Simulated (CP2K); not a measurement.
# CH6AlBO2 (SMILES B[O][AlH][O]C) at PM6

What is the energy difference between two shapes of CH6AlBO2 at PM6? 

The calculation is run with CP2K 2026.2.

2 further runs of the same task are left out: 1 that didn't finish, 1 set aside as unsound or not needed.

## 1. Starting point

CH6AlBO2: 11 atoms, total charge 0, spin state singlet. SMILES: `B[O][AlH][O]C`. Geometry: a GFN2-xTB relaxation, a rough one for these elements and not checked as a minimum. This is one conformer, not always the lowest.

Bond lengths: B1–O2 1.329 Å, O2–Al3 1.669 Å, Al3–O4 1.642 Å, O4–C5 1.400 Å, B1–H6 1.180 Å, B1–H7 1.179 Å, Al3–H8 1.497 Å, C5–H9 1.092 Å, C5–H10 1.093 Å, C5–H11 1.093 Å. Some angles: B1–O2–Al3 176.6°, O2–Al3–O4 126.2°, Al3–O4–C5 177.2°, O2–B1–H6 119.7°, O2–B1–H7 119.7°, O2–Al3–H8 115.4°, O4–Al3–H8 118.4°, O4–C5–H9 110.2°, O4–C5–H10 109.9°, O4–C5–H11 109.8°.

## 2. Energy and gradient at PM6

Contents of molecule.xyz:

```xyz
11

B      1.412420     1.675510     2.018170
O      0.833170     0.663490     1.381490
Al     0.133310    -0.666780     0.656160
O     -0.582560    -0.702560    -0.821310
C     -1.204250    -0.798640    -2.071520
H      0.781010     2.335440     2.764730
H      2.553580     1.905290     1.832530
H      0.184360    -1.933160     1.453090
H     -1.138420     0.155420    -2.599510
H     -2.256910    -1.062700    -1.943970
H     -0.715700    -1.571300    -2.669850
```

Contents of qs.inp:

```
&GLOBAL
 PROJECT_NAME qs
 RUN_TYPE ENERGY_FORCE
 PRINT_LEVEL MEDIUM
&END GLOBAL

&FORCE_EVAL
 METHOD QS
 &DFT
  CHARGE 0
  MULTIPLICITY 1
  &QS
   METHOD PM6
   EPS_DEFAULT 1.0E-10
   &SE
    &COULOMB
     CUTOFF [angstrom] 50
     RC_RANGE [angstrom] 0
    &END COULOMB
    &EXCHANGE
     CUTOFF [angstrom] 50
     RC_RANGE [angstrom] 0
    &END EXCHANGE
   &END SE
  &END QS
  &POISSON
   PERIODIC NONE
   POISSON_SOLVER ANALYTIC
  &END POISSON
  &SCF
   SCF_GUESS ATOMIC
   EPS_SCF 1.0E-06
   MAX_SCF 50
   &OT ON
    MINIMIZER CG
    PRECONDITIONER FULL_ALL
   &END OT
   &OUTER_SCF
    EPS_SCF 1.0E-06
    MAX_SCF 8
   &END OUTER_SCF
  &END SCF
  &PRINT
   &MOMENTS
    PERIODIC F
    REFERENCE COM
    MAX_MOMENT 1
   &END MOMENTS
   &MO_CUBES
    NLUMO 5
    NHOMO -1
    WRITE_CUBE F
   &END MO_CUBES
   &HIRSHFELD OFF
   &END HIRSHFELD
  &END PRINT
 &END DFT
 &SUBSYS
  &CELL
   ABC [angstrom] 14.8 14.3 15.4
   PERIODIC NONE
  &END CELL
  &TOPOLOGY
   COORD_FILE_NAME molecule.xyz
   COORD_FILE_FORMAT XYZ
   &CENTER_COORDINATES
   &END CENTER_COORDINATES
  &END TOPOLOGY
 &END SUBSYS
 &PRINT
  &FORCES ON
  &END FORCES
 &END PRINT
&END FORCE_EVAL
```

Command:

```console
OMP_NUM_THREADS=1 cp2k.psmp -i qs.inp > qs.out 2>&1
```

The log of the run:

```text
CP2K| version string:                                       CP2K version 2026.2
[...]
 GLOBAL| Method name                                                        CP2K
[...]
 GLOBAL| Run type                                                   ENERGY_FORCE
[...]
                             - Atoms:                                         11
[...]
                             - Spherical basis functions:                     31
[...]
 Number of electrons:                                                         28
[...]
     1 OT CG       0.15E+00    0.0     0.32815069       -26.9641413624 -2.70E+01
[...]
     2 OT CG       0.30E+00    0.0     0.00000026       -32.8462768825 -2.02E-10
  *** SCF run converged in     2 steps ***
  Core-core repulsion energy [eV]:                           1698.75784403217153
  Core Hamiltonian energy [eV]:                             -1487.27515832413019
  Two-electron integral energy [eV]:                        -2210.55066843337909
  Electronic energy [eV]:                                   -2592.55049254081996
  Total energy [eV]:                                         -893.79264850864820
  Atomic reference energy [eV]:                               890.00006827824450
  Heat of formation [kcal/mol]:                               -87.45898473889716
[...]
 SE_DIPOLE| Moment [Debye]          1.02694824       1.19764943       1.46907774
 SE_DIPOLE| Derivative [a.u.]       0.00000000       0.00000000       0.00000000
 *** WARNING in qs_scf_post_se.F:140 :: Printing of MO cube files not ***
 *** implemented for Semi-Empirical method.                           ***
 ENERGY| Total FORCE_EVAL ( QS ) energy [hartree]            -32.846276882512711
 FORCES| Atomic forces [hartree/bohr]
 FORCES|   Atom     x               y               z               |f|
 FORCES|      1 -3.40656449E-03 -4.17741785E-03 -4.21213102E-03   6.84087343E-03
 FORCES|      2  1.95651939E-02  4.09584431E-02  1.87890910E-02   4.91265795E-02
 FORCES|      3  1.22070953E-03 -1.08738525E-02  8.06454780E-03   1.35929294E-02
 FORCES|      4 -2.75874473E-02 -4.80005213E-04 -5.70810583E-02   6.33998807E-02
 FORCES|      5  5.95486261E-03  2.64845116E-03  1.11200365E-02   1.28891386E-02
 FORCES|      6 -7.01182718E-03 -2.09051601E-03  6.11859486E-04   7.34236676E-03
 FORCES|      7  3.74718574E-03 -4.45070311E-03 -4.65807628E-03   7.45304191E-03
 FORCES|      8  7.86115865E-04 -2.29514217E-02  1.42590533E-02   2.70315803E-02
 FORCES|      9  3.27118707E-03  5.20525716E-03  3.30030295E-03   6.97763330E-03
 FORCES|     10 -2.00582653E-03 -6.21899466E-04  6.73267092E-03   7.05258511E-03
 FORCES|     11  5.46641084E-03 -3.16633563E-03  3.07370363E-03   7.02531016E-03
 FORCES| Sum     5.06539255E-16  2.49800181E-16  2.49800181E-16
 FORCES| Total atomic force                                       6.17561557E-16
[...]
```

Run time: 1.3 s. Hardware: 1 thread of Arm Neoverse N1, shared host; peak memory 0.14 GiB.

## 3. The distorted shape, same level

Contents of molecule.xyz:

```xyz
11

B      1.343269     1.578301     2.016405
O      0.744217     0.701137     1.382429
Al     0.179874    -0.563812     0.574085
O     -0.637227    -0.657943    -0.881278
C     -1.242590    -0.827247    -2.119310
H      0.819200     2.327257     2.780391
H      2.514889     1.869845     1.803313
H      0.120770    -1.935709     1.489234
H     -1.085675     0.183454    -2.617550
H     -2.213353    -1.047368    -1.962886
H     -0.622124    -1.524235    -2.612253
```

Contents of mol.inp:

```
&GLOBAL
 PROJECT mol
 RUN_TYPE ENERGY_FORCE
 PRINT_LEVEL MEDIUM
&END
&FORCE_EVAL
 METHOD Quickstep
 &DFT
  CHARGE 0
  MULTIPLICITY 1
  &QS
   METHOD PM6
   EPS_DEFAULT 1.0E-10
   &SE
    &COULOMB
     CUTOFF [angstrom] 50
     RC_RANGE [angstrom] 0
    &END
    &EXCHANGE
     CUTOFF [angstrom] 50
     RC_RANGE [angstrom] 0
    &END
   &END
  &END
  &POISSON
   PERIODIC NONE
   POISSON_SOLVER ANALYTIC
  &END
  &SCF
   SCF_GUESS ATOMIC
   EPS_SCF 1.0E-06
   MAX_SCF 50
   &OT ON
    MINIMIZER CG
    PRECONDITIONER FULL_ALL
   &END
   &OUTER_SCF
    EPS_SCF 1.0E-06
    MAX_SCF 8
   &END
  &END
  # extra output
  &PRINT
   &MOMENTS
    PERIODIC F
    REFERENCE COM
    MAX_MOMENT 1
   &END
   &MO_CUBES
    NLUMO 5
    NHOMO -1
    WRITE_CUBE F
   &END
   &HIRSHFELD OFF
   &END
  &END
 &END
 # atoms, cell and kinds
 &SUBSYS
  # box in angstrom
  &CELL
   ABC [angstrom] 14.7 14.3 15.4
   PERIODIC NONE
  &END
  &TOPOLOGY
   COORD_FILE_NAME molecule.xyz
   COORD_FILE_FORMAT XYZ
   &CENTER_COORDINATES
   &END
  &END
 &END
 # extra output
 &PRINT
  &FORCES ON
  &END
 &END
&END
```

Command:

```console
OMP_NUM_THREADS=1 cp2k.psmp mol.inp > mol.out
```

The log of the run:

```text
CP2K| version string:                                       CP2K version 2026.2
[...]
 GLOBAL| Method name                                                        CP2K
[...]
 GLOBAL| Run type                                                   ENERGY_FORCE
[...]
                             - Atoms:                                         11
[...]
                             - Spherical basis functions:                     31
[...]
 Number of electrons:                                                         28
[...]
     1 OT CG       0.15E+00    0.0     0.31865950       -26.8886480119 -2.69E+01
[...]
     1 OT CG       0.15E+00    0.0     0.00000072       -32.8184070657 -3.67E-11
  *** SCF run converged in     1 steps ***
  Core-core repulsion energy [eV]:                           1713.39521760615025
  Core Hamiltonian energy [eV]:                             -1484.74341590647919
  Two-electron integral energy [eV]:                        -2243.37214784861499
  Electronic energy [eV]:                                   -2606.42948983078668
  Total energy [eV]:                                         -893.03427222463631
  Atomic reference energy [eV]:                               890.00006827824450
  Heat of formation [kcal/mol]:                               -69.97041078124923
[...]
 SE_DIPOLE| Moment [Debye]          0.26602214       1.02357348       1.75650238
 SE_DIPOLE| Derivative [a.u.]       0.00000000       0.00000000       0.00000000
 *** WARNING in qs_scf_post_se.F:140 :: Printing of MO cube files not ***
 *** implemented for Semi-Empirical method.                           ***
 ENERGY| Total FORCE_EVAL ( QS ) energy [hartree]            -32.818407065694608
 FORCES| Atomic forces [hartree/bohr]
 FORCES|   Atom     x               y               z               |f|
 FORCES|      1  6.93774080E-02  8.94442179E-02  4.16357952E-02   1.20611079E-01
 FORCES|      2 -1.00620544E-02  1.76160136E-02  1.06203443E-03   2.03149401E-02
 FORCES|      3 -3.59227608E-02 -1.20188409E-01 -5.82032235E-03   1.25576967E-01
 FORCES|      4 -9.80876892E-03  4.19241533E-03 -5.18276389E-03   1.18595673E-02
 FORCES|      5  5.23398545E-02  4.64926601E-02  5.25094911E-03   7.02039904E-02
 FORCES|      6 -8.95786861E-03 -8.97441401E-03  5.01281433E-04   1.26899488E-02
 FORCES|      7 -1.45093481E-02 -1.36852272E-02 -6.44310661E-04   1.99554945E-02
 FORCES|      8  3.92369457E-03  2.98903515E-02 -2.36846499E-02   3.83378551E-02
 FORCES|      9 -7.94907391E-03 -1.10030930E-02  4.22780727E-04   1.35806691E-02
 FORCES|     10 -4.35002484E-02 -1.29802470E-02  3.48222093E-03   4.55289389E-02
 FORCES|     11  5.06916603E-03 -2.08042678E-02 -1.70230150E-02   2.73550186E-02
 FORCES| Sum    -1.38777878E-17  8.32667268E-16  1.05471187E-15
 FORCES| Total atomic force                                       1.34385435E-15
[...]
```

It took 1.2 s on 1 thread of Arm Neoverse N1, shared host; peak memory 0.14 GiB.

## 4. Results

Level: PM6.

```
                                                  quantity           value
                                 first shape: total energy    -32.84628 Eh
                                first shape: dipole moment          2.16 D
    first shape: heat of formation at this unrelaxed shape  -87.5 kcal/mol
                     first shape: largest force on an atom      3.260 eV/Å
                             distorted shape: total energy    -32.81841 Eh
                            distorted shape: dipole moment          2.05 D
distorted shape: heat of formation at this unrelaxed shape  -70.0 kcal/mol
                 distorted shape: largest force on an atom      6.457 eV/Å
                    energy change with the atoms displaced        0.758 eV
```

With the atoms displaced the energy rises by 0.76 eV (17.5 kcal/mol). The first shape isn't relaxed at this level, so the change isn't measured from a minimum. The largest force (first shape) is 3.26 eV/Å: the shape isn't a stationary point for this species at this level.
